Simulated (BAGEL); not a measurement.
**AlGeH4Cl (SMILES [Cl][AlH][GeH3]) at HF/6-31G(d) (density fitting with qzvpp-jkfit, spherical functions)**

What is the vertical singlet–triplet gap of AlGeH4Cl at HF/6-31G* (density fitting with qzvpp-jkfit, spherical functions)? 

The results are computed with BAGEL 1.2.2.

6 further runs of the same task are left out: 2 that didn't finish, 4 set aside as unsound or not needed.

## Step 1: The structure to begin with

AlGeH4Cl has 7 atoms, charge 0, and is taken as a singlet. As SMILES, `[Cl][AlH][GeH3]`. The coordinates come from a PBE0-D4/def2-TZVP relaxation.

Bond lengths: Cl1–Al2 2.102 Å, Al2–Ge3 2.467 Å, Al2–H4 1.580 Å, Ge3–H5 1.540 Å, Ge3–H6 1.540 Å, Ge3–H7 1.540 Å. Angles: Cl1–Al2–Ge3 116.8°, Cl1–Al2–H4 116.5°, Ge3–Al2–H4 126.7°, Al2–Ge3–H5 111.0°, Al2–Ge3–H6 111.0°, Al2–Ge3–H7 112.3°, H5–Ge3–H6 107.2°, H5–Ge3–H7 107.6°, H6–Ge3–H7 107.6°.

## Step 2: A single-point energy at HF/6-31G(d) (density fitting with qzvpp-jkfit, spherical functions)

The input, input.json:

```json
{ "bagel" : [

{
  "title" : "molecule",
  "basis" : "6-31gs.json",
  "df_basis" : "qzvpp-jkfit",
  "angstrom" : "true",
  "geometry" : [
    { "atom" : "Cl", "xyz" : [      -2.499300,      -1.527200,      -0.126900 ] },
    { "atom" : "Al", "xyz" : [      -0.425400,      -1.314700,       0.144500 ] },
    { "atom" : "Ge", "xyz" : [       0.501100,       0.959800,      -0.093300 ] },
    { "atom" : "H", "xyz" : [       0.379500,      -2.632000,       0.480000 ] },
    { "atom" : "H", "xyz" : [       0.225700,       1.522500,      -1.499900 ] },
    { "atom" : "H", "xyz" : [      -0.144000,       1.926400,       0.916800 ] },
    { "atom" : "H", "xyz" : [       2.023700,       0.997300,       0.133100 ] }
  ]
},

{
  "title" : "hf"
},

{
  "title" : "print",
  "file" : "orbitals.molden",
  "orbitals" : "true"
}

]}
```

The basis set 6-31G* is read from a file made from the Basis Set Exchange's data (not shown).

Run with:

```bash
BAGEL_NUM_THREADS=1 BAGEL input.json > input.out
```

The program printed:

```text
* using 1 threads per process

  ===============================================================
  ===============================================================

  *** Geometry ***

  { "atom" : "Cl", "xyz" : [     -4.722993,     -2.885990,     -0.239806 ] },
  { "atom" : "Al", "xyz" : [     -0.803889,     -2.484423,      0.273065 ] },
  { "atom" : "Ge", "xyz" : [      0.946942,      1.813759,     -0.176311 ] },
  { "atom" : "H", "xyz" : [      0.717151,     -4.973759,      0.907069 ] },
  { "atom" : "H", "xyz" : [      0.426511,      2.877108,     -2.834400 ] },
  { "atom" : "H", "xyz" : [     -0.272121,      3.640368,      1.732501 ] },
  { "atom" : "H", "xyz" : [      3.824239,      1.884624,      0.251523 ] },

  Number of auxiliary basis functions:      594

  Since a DF basis is specified, we compute 2- and 3-index integrals:
    o Being stored without compression. Storage requirement is 0.027 GB

  Number of basis functions:       76
  Number of electrons      :       66

    * METHOD: MOLECULE                             0.33

  *** RHF ***

  === Nuclear Repulsion ===
   276.6386202032

      * DIIS with orbital gradients will be used.

  === RHF iteration (6-31gs.json) ===
      0      -2778.79465391          0.00691679           0.09
      1      -2778.84409388          0.00236240           0.09
      2      -2778.84950215          0.00079526           0.09
      3      -2778.85016272          0.00015160           0.09
      4      -2778.85017425          0.00005059           0.09
      5      -2778.85017587          0.00000755           0.09
      6      -2778.85017594          0.00000221           0.09
      7      -2778.85017595          0.00000067           0.09
      8      -2778.85017595          0.00000014           0.09
      9      -2778.85017595          0.00000005           0.09
     10      -2778.85017595          0.00000002           0.09
     11      -2778.85017595          0.00000000           0.09
    * SCF iteration converged.

    * Permanent dipole moment:
           (   -0.674033,    -0.026748,    -0.095573) a.u.

    * METHOD: HF                                   1.31

    * METHOD: PRINT                                0.01

  ===============================================================
```

It took 1.8 s on 1 thread of Arm Neoverse V2, shared host; peak memory 0.14 GiB.

## Step 3: The triplet at the same level

The input, hf.json:

```json
{ "bagel": [

{
  "title": "molecule",
  "basis": "6-31gs.json",
  "df_basis": "qzvpp-jkfit",
  "angstrom": true,
  "geometry": [
    { "atom": "Cl", "xyz": [      -2.499300,      -1.527200,      -0.126900 ] },
    { "atom": "Al", "xyz": [      -0.425400,      -1.314700,       0.144500 ] },
    { "atom": "Ge", "xyz": [       0.501100,       0.959800,      -0.093300 ] },
    { "atom": "H", "xyz": [       0.379500,      -2.632000,       0.480000 ] },
    { "atom": "H", "xyz": [       0.225700,       1.522500,      -1.499900 ] },
    { "atom": "H", "xyz": [      -0.144000,       1.926400,       0.916800 ] },
    { "atom": "H", "xyz": [       2.023700,       0.997300,       0.133100 ] }
  ]
},

{
  "title": "uhf",
  "charge": 0,
  "nopen": 2
},

{
  "title": "print",
  "file": "orbitals.molden",
  "orbitals": true
}

]}
```

The basis set 6-31G* is read from a file made from the Basis Set Exchange's data (not shown).

Run with:

```bash
BAGEL_NUM_THREADS=1 BAGEL hf.json > hf.out
```

The program printed:

```text
* using 1 threads per process

  ===============================================================
  ===============================================================

  *** Geometry ***

  { "atom" : "Cl", "xyz" : [     -4.722993,     -2.885990,     -0.239806 ] },
  { "atom" : "Al", "xyz" : [     -0.803889,     -2.484423,      0.273065 ] },
  { "atom" : "Ge", "xyz" : [      0.946942,      1.813759,     -0.176311 ] },
  { "atom" : "H", "xyz" : [      0.717151,     -4.973759,      0.907069 ] },
  { "atom" : "H", "xyz" : [      0.426511,      2.877108,     -2.834400 ] },
  { "atom" : "H", "xyz" : [     -0.272121,      3.640368,      1.732501 ] },
  { "atom" : "H", "xyz" : [      3.824239,      1.884624,      0.251523 ] },

  Number of auxiliary basis functions:      594

  Since a DF basis is specified, we compute 2- and 3-index integrals:
    o Being stored without compression. Storage requirement is 0.027 GB

  Number of basis functions:       76
  Number of electrons      :       66

    * METHOD: MOLECULE                             0.33

  *** Open-shell HF ***

  === Nuclear Repulsion ===
   276.6386202032

      * DIIS with orbital gradients will be used.

  === UHF iteration (6-31gs.json) ===
      0      -2778.61823705          0.01469361           0.20
      1      -2778.68269008          0.00608819           0.20
      2      -2778.69246108          0.00286194           0.19
      3      -2778.69469802          0.00139921           0.18
      4      -2778.69598264          0.00073785           0.20
      5      -2778.69651047          0.00043006           0.19
      6      -2778.69692163          0.00014975           0.19
      7      -2778.69701473          0.00007925           0.19
      8      -2778.69705801          0.00003285           0.19
      9      -2778.69706512          0.00001607           0.19
     10      -2778.69706647          0.00000784           0.19
     11      -2778.69706660          0.00000337           0.19
     12      -2778.69706662          0.00000168           0.20
     13      -2778.69706663          0.00000087           0.19
     14      -2778.69706663          0.00000053           0.19
     15      -2778.69706663          0.00000037           0.18
     16      -2778.69706663          0.00000027           0.18
     17      -2778.69706663          0.00000017           0.18
     18      -2778.69706663          0.00000007           0.18
     19      -2778.69706663          0.00000003           0.18
     20      -2778.69706663          0.00000001           0.19
     21      -2778.69706663          0.00000001           0.19
    * SCF iteration converged.

    * S^2 (UHF) is 2.0072

    * Permanent dipole moment:
           (   -1.256918,    -1.482098,     0.059339) a.u.

    * METHOD: UHF                                  4.41

    * METHOD: PRINT                                0.01

  ===============================================================
```

Wall time 5.1 s (1 thread of Arm Neoverse V2, shared host); peak memory 0.14 GiB.

## Step 4: Results

Level: HF/6-31G* (density fitting with qzvpp-jkfit, spherical functions).

| quantity | value |
| --- | --- |
| singlet: total energy | -2778.85018 Eh |
| singlet: dipole moment | 1.73 D |
| singlet: HOMO energy | -10.33 eV |
| singlet: LUMO energy | 0.78 eV |
| singlet: HOMO–LUMO gap | 11.11 eV |
| triplet: total energy | -2778.69707 Eh |
| triplet: dipole moment | 4.94 D |
| triplet: ⟨S²⟩ | 2.007 |
| vertical energy of the triplet above the singlet | 4.166 eV |

At this shape the triplet lies 4.17 eV (402 kJ/mol) above the singlet.
